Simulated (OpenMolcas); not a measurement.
**A workflow on F**

We compute a series of 9 runs (ROHF/6-31G*, CASSCF(7,4)/6-31G*, CASPT2(7,4)/6-31G*, CASPT2[IPEA 0](7,4)/6-31G*, SC-NEVPT2(7,4)/6-31G*, PC-NEVPT2(7,4)/6-31G*, MC-PDFT[tPBE](7,4)/6-31G*, MC-PDFT[ftPBE](7,4)/6-31G*, and more) of F. 

Program for the calculation: OpenMolcas 26.06.

88 further runs of the same task are left out: 88 set aside as unsound or not needed.

## 1. A single-point energy at ROHF/6-31G(d) (spherical functions) (run 1)

Contents of step1.input:

```
>>> EXPORT MOLCAS_PRINT=2

&GATEWAY
  BasLib=$CurrDir
  BasisSet
  F.6-31Gs....
  F1 0.000000 0.000000 0.000000 angstrom
  End of Basis

&SEWARD

&SCF
  UHF
  Spin=2
  PrOrbitals=0

&RASSCF
  FileOrb=$Project.UnaOrb
  Spin=2
  Nactel=1 0 0
  Inactive=4
  Ras2=1
  OutOrbitals=Canonical
  OrbListing=Few
```

The basis set 6-31G* is read from a file made from the Basis Set Exchange's data (not shown).

Run with:

```sh
export MOLCAS_MEM=1860
pymolcas step1.input > step1.log
```

What it wrote:

```text
--- Start Module: gateway ---
[...]
--- Stop Module: gateway /rc=_RC_ALL_IS_WELL_ ---
[...]
      Basis functions           14
[...]
--- Start Module: scf ---
[...]
       Convergence after   9 Iterations
[...]
::    Total SCF energy                                -99.3634120219
[...]
      Total spin, S                                     0.5013122723
[...]
--- Stop Module: scf /rc=_RC_ALL_IS_WELL_ ---
[...]
--- Start Module: rasscf ---
[...]
      Number of active orbitals                  1
[...]
      Spin quantum number                      0.5
[...]
      Active orbitals                            1
[...]
      Number of CSFs                             1
[...]
      Number of root(s) required                 1
[...]
      Convergence after  5 iterations
[...]
      printout of CI-coefficients larger than  0.05 for root  1
      energy=     -99.360261
      conf/sym  1     Coeff  Weight
             1  u   1.00000 1.00000
      Natural orbitals and occupation numbers for root  1
      sym 1:   1.000000
      ************************************************************************************************************************
      *                                                    Final results                                                     *
[...]
::    RASSCF root number  1 Total energy:    -99.36026111
[...]
      Total electronic charge=    9.000000
      Total            charge=   -0.000000
[...]
      Dipole Moment (debye):
      Origin of the operator (angstrom)=    0.0000    0.0000    0.0000
                   X=  3.6818E-16               Y=  9.2770E-16               Z=  6.3946E-16           Total=  1.1854E-15
      Quadrupole Moment (debye*angstrom):
[...]
--- Stop Module: rasscf /rc=_RC_ALL_IS_WELL_ ---
[...]
```

Run time: 5.7 s. Hardware: 1 thread of AMD EPYC 7R43 (Zen 3), shared host; peak memory 0.36 GiB.

## 2. The F atom: a single-point energy at CASSCF(7,4)/6-31G(d) (spherical functions) (run 2)

Contents of step2.input:

```
&gateway
 baslib=$CurrDir
 basisset
 F.6-31Gs....
 F1 0.000000 0.000000 0.000000 angstrom
 End of Basis

&seward

&rasscf
 fileorb=$CurrDir/step1.RasOrb
 spin=2
 nactel=7 0 0
 inactive=1
 ras2=4
 orblisting=Few
 orbappear=Compact
```

The basis set 6-31G* is read from a file made from the Basis Set Exchange's data (not shown).

Run the same way, it converges to -99.36026 Eh (log not shown).

Runs 3 to 8 aren't shown in full; the table further down has their settings and results.

## 3. The F atom: a single-point energy at MRCI(7,4)/6-31G(d) (spherical functions) (run 9)

Contents of step9.inp:

```
* F MRCI
>>> EXPORT MOLCAS_PRINT=2
&GATEWAY
BasLib = $CurrDir
BasisSet
F.6-31Gs....
F1 0.000000 0.000000 0.000000 angstrom
End of Basis
&SEWARD
&RASSCF
FileOrb = $CurrDir/step2.RasOrb
Spin = 2
Nactel = 7 0 0
Inactive = 1
Ras2 = 4
OrbListing = Few
OrbAppear = Compact
&MOTRA
LumOrb
Frozen = 1
&GUGA
Electrons = 7
Spin = 2
Inactive = 0
Active = 4
CIAll = 1
&MRCI
SDCI
```

The basis set 6-31G* is read from a file made from the Basis Set Exchange's data (not shown).

Run the same way, it converges to -99.49308 Eh (log not shown).

## 4. All runs side by side

```csv
run,level,active rule,inactive,energy (Eh),dipole moment (D) of the reference,wall time
1,ROHF/6-31G* (spherical functions),–,–,-99.360261,0.00,5.7 s
2,"CASSCF(7,4)/6-31G* (spherical functions)",full valence,1,-99.360261,0.00,3.3 s
3,"CASPT2(7,4)/6-31G* (spherical functions)",full valence,1,-99.487836,0.00,3.9 s
4,"CASPT2[IPEA 0](7,4)/6-31G* (spherical functions)",full valence,1,-99.489791,0.00,5.1 s
5,"SC-NEVPT2(7,4)/6-31G* (spherical functions)",full valence,1,-99.469539,0.00,4.8 s
6,"PC-NEVPT2(7,4)/6-31G* (spherical functions)",full valence,1,-99.469854,0.00,4.8 s
7,"MC-PDFT[tPBE](7,4)/6-31G* (spherical functions)",full valence,1,-99.603299,0.00,4.2 s
8,"MC-PDFT[ftPBE](7,4)/6-31G* (spherical functions)",full valence,1,-99.634097,0.00,4.2 s
9,"MRCI(7,4)/6-31G* (spherical functions)",full valence,1,-99.493076,0.00,4.5 s
```

## 5. Results

```
                                     quantity         value
                  F atom, run 9: total energy  -99.49308 Eh
F atom, run 9: dipole moment (CASSCF density)        0.00 D
```

What this shows: Below the ROHF energy at the same shape and in the same basis (6-31G*): CASSCF(7,4) +0.0 mEh; CASPT2(7,4) -127.6 mEh; CASPT2[IPEA 0](7,4) -129.5 mEh; SC-NEVPT2(7,4) -109.3 mEh; PC-NEVPT2(7,4) -109.6 mEh; MRCI(7,4) -132.8 mEh. Active-space methods hold only the correlation inside their space unless a perturbation or CI step follows. All runs together took 41 s, the longest 5.7 s.
